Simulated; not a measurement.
# C3H4BrN: energies of removing a hydrogen, by script

A script is to give energies of removing a hydrogen; the system is C3H4BrN. SMILES: NC1=CC1Br.

All numbers are computed with an electronic-structure code, driven from Python. Level of theory: r2SCAN/cc-pVDZ.

## Step 1: The system

Bond lengths: N1–C2 1.311 Å, C2–C3 1.287 Å, C2–C4 1.364 Å, C3–C4 1.376 Å, C4–Br5 1.963 Å, N1–H6 1.092 Å, N1–H7 0.991 Å, C3–H8 1.073 Å, C4–H9 1.131 Å. Angles (14 of 15 angles, heavy atoms first): N1–C2–C3 154.1°, N1–C2–C4 143.4°, C3–C2–C4 62.5°, C2–C3–C4 61.5°, C2–C4–C3 56.0°, C2–C4–Br5 116.6°, C3–C4–Br5 114.1°, C2–N1–H6 110.7°, C2–N1–H7 118.4°, C2–C3–H8 146.0°, C4–C3–H8 152.1°, C2–C4–H9 122.1°, C3–C4–H9 121.0°, Br5–C4–H9 114.5°.

No structure file is read: the coordinates are typed or built in the script.

## Step 2: Script

run_bde.py

```python
"""Cost of removing each kind of hydrogen from C3H4BrN, fragments frozen."""

import dft as az


def energy_of(molecule, charge=0, unpaired=0):
    calc = (
        molecule.calculation()
        .basis(gaussian="cc-pVDZ")
        .functional("r2scan")
    )
    if charge:
        calc = calc.charge(charge)
    if unpaired:
        calc = calc.spin("collinear", total=unpaired)
    report = calc.run(threads=1).report
    if report["published_state_doubts"]:
        print("  doubts:", report["published_state_doubts"])
    return report["free_energy_ev"]

def without(molecule, index):
    rest = az.Crystal.molecule()
    for i, site in enumerate(molecule.cartesian_sites):
        if i != index:
            rest = rest.atom(site.symbol, site.position_ang)
    return rest


def main() -> None:
    geometry_ang = [
        ("N", (1.0146, 0.9516, -0.7404)),
        ("C", (0.3601, 0.064, -0.0324)),
        ("C", (0.1827, -1.0992, 0.4884)),
        ("C", (-0.7626, -0.1263, 0.7189)),
        ("Br", (-2.4426, -0.392, -0.2612)),
        ("H", (0.325, 1.6588, -1.2068)),
        ("H", (1.6916, 0.6307, -1.3884)),
        ("H", (0.6054, -2.0698, 0.6616)),
        ("H", (-0.8857, 0.3361, 1.7433)),
    ]
    system = az.Crystal.molecule()
    for symbol, xyz in geometry_ang:
        system = system.atom(symbol, xyz)

    whole = energy_of(system, 0)
    hydrogen = energy_of(az.Crystal.molecule().atom("H", (0, 0, 0)), 0, 1)
    print(f"E(molecule) = {whole:.5f} eV, E(H) = {hydrogen:.5f} eV")
    for index in [6, 7, 8]:
        radical = energy_of(without(system, index), 0, 1)
        print(f"H{index}: homolysis {(radical + hydrogen - whole):.3f} eV")


if __name__ == "__main__":
    main()
```

## Step 3: The input behind the calls

The package turns the script's settings into the engine's input (first run):

```yaml
crystal:
  periodic: [false, false, false]
  atoms:
    - { symbol: "N", position_ang: [1.0146, 0.9516, -0.7404] }
    - { symbol: C, position_ang: [0.3601, 0.064, -0.0324] }
    - { symbol: C, position_ang: [0.1827, -1.0992, 0.4884] }
    - { symbol: C, position_ang: [-0.7626, -0.1263, 0.7189] }
    - { symbol: Br, position_ang: [-2.4426, -0.392, -0.2612] }
    - { symbol: H, position_ang: [0.325, 1.6588, -1.2068] }
    - { symbol: H, position_ang: [1.6916, 0.6307, -1.3884] }
    - { symbol: H, position_ang: [0.6054, -2.0698, 0.6616] }
    - { symbol: H, position_ang: [-0.8857, 0.3361, 1.7433] }
basis:
  gaussian:
    orbitals: cc-pVDZ
hamiltonian:
  xc: r2scan
```

## Step 4: The run

Run with:

```console
python run_bde.py
```

Standard output:

```text
E(molecule) = -74706.04691 eV, E(H) = -13.58415 eV
H6: homolysis 4.250 eV
H7: homolysis 5.108 eV
H8: homolysis 4.084 eV
```

Wall time 59 s (1 thread of Arm Neoverse V1, shared host); peak memory 0.27 GiB.

## Step 5: What changed from run to run

The engine's inputs for some of the other runs:

Run 3, against run 1:

```diff
@@ -10 +9,0 @@
-    - { symbol: H, position_ang: [1.6916, 0.6307, -1.3884] }
@@ -17,0 +17,3 @@
+magnetization:
+  spin_polarized: true
+  initial_magnetization: 1.0
```

Run 4, against run 1:

```diff
@@ -11 +10,0 @@
-    - { symbol: H, position_ang: [0.6054, -2.0698, 0.6616] }
@@ -17,0 +17,3 @@
+magnetization:
+  spin_polarized: true
+  initial_magnetization: 1.0
```

Run 5, against run 1:

```diff
@@ -12 +11,0 @@
-    - { symbol: H, position_ang: [-0.8857, 0.3361, 1.7433] }
@@ -17,0 +17,3 @@
+magnetization:
+  spin_polarized: true
+  initial_magnetization: 1.0
```

## Step 6: What the script built

Run 5 starts from these 8 atoms:

```xyz
8

N     1.015    0.952   -0.740
C     0.360    0.064   -0.032
C     0.183   -1.099    0.488
C    -0.763   -0.126    0.719
Br   -2.443   -0.392   -0.261
H     0.325    1.659   -1.207
H     1.692    0.631   -1.388
H     0.605   -2.070    0.662
```

## Step 7: Run by run

One row for each of the 5 runs:

```
run   system  unpaired or total moment  energy (eV)  <S²>  SCF cycles  CPU time (s)
  1  C3H4BrN                   not set  -74706.0469  0.00          18           6.8
  2        H                         1     -13.5842  0.75           5          0.29
  3  C3H3BrN                         1  -74688.2131  0.78          28            17
  4  C3H3BrN                         1  -74687.3543  0.76          42            22
  5  C3H3BrN                         1  -74688.3785  0.76          20            12
```

Totals carry meaning only in balanced differences at one level of theory.

## Step 8: What came out

```
                                              quantity                          value
weakest bond to hydrogen among those tried (homolysis)  H8 (counted from 0), 4.084 eV
                                         runs compared                              5
```

In words: The fragments aren't relaxed and zero-point energy is left out, so these aren't bond dissociation enthalpies. All 5 runs converged (5 to 42 cycles). Reading the output:
- The geometry is a force-field or estimated start, not a minimum of this method, and the basis set is short of its limit. All parts are taken at fixed geometry, without zero-point energy.
- The spin-orbit lowering of heavy atoms is left out.
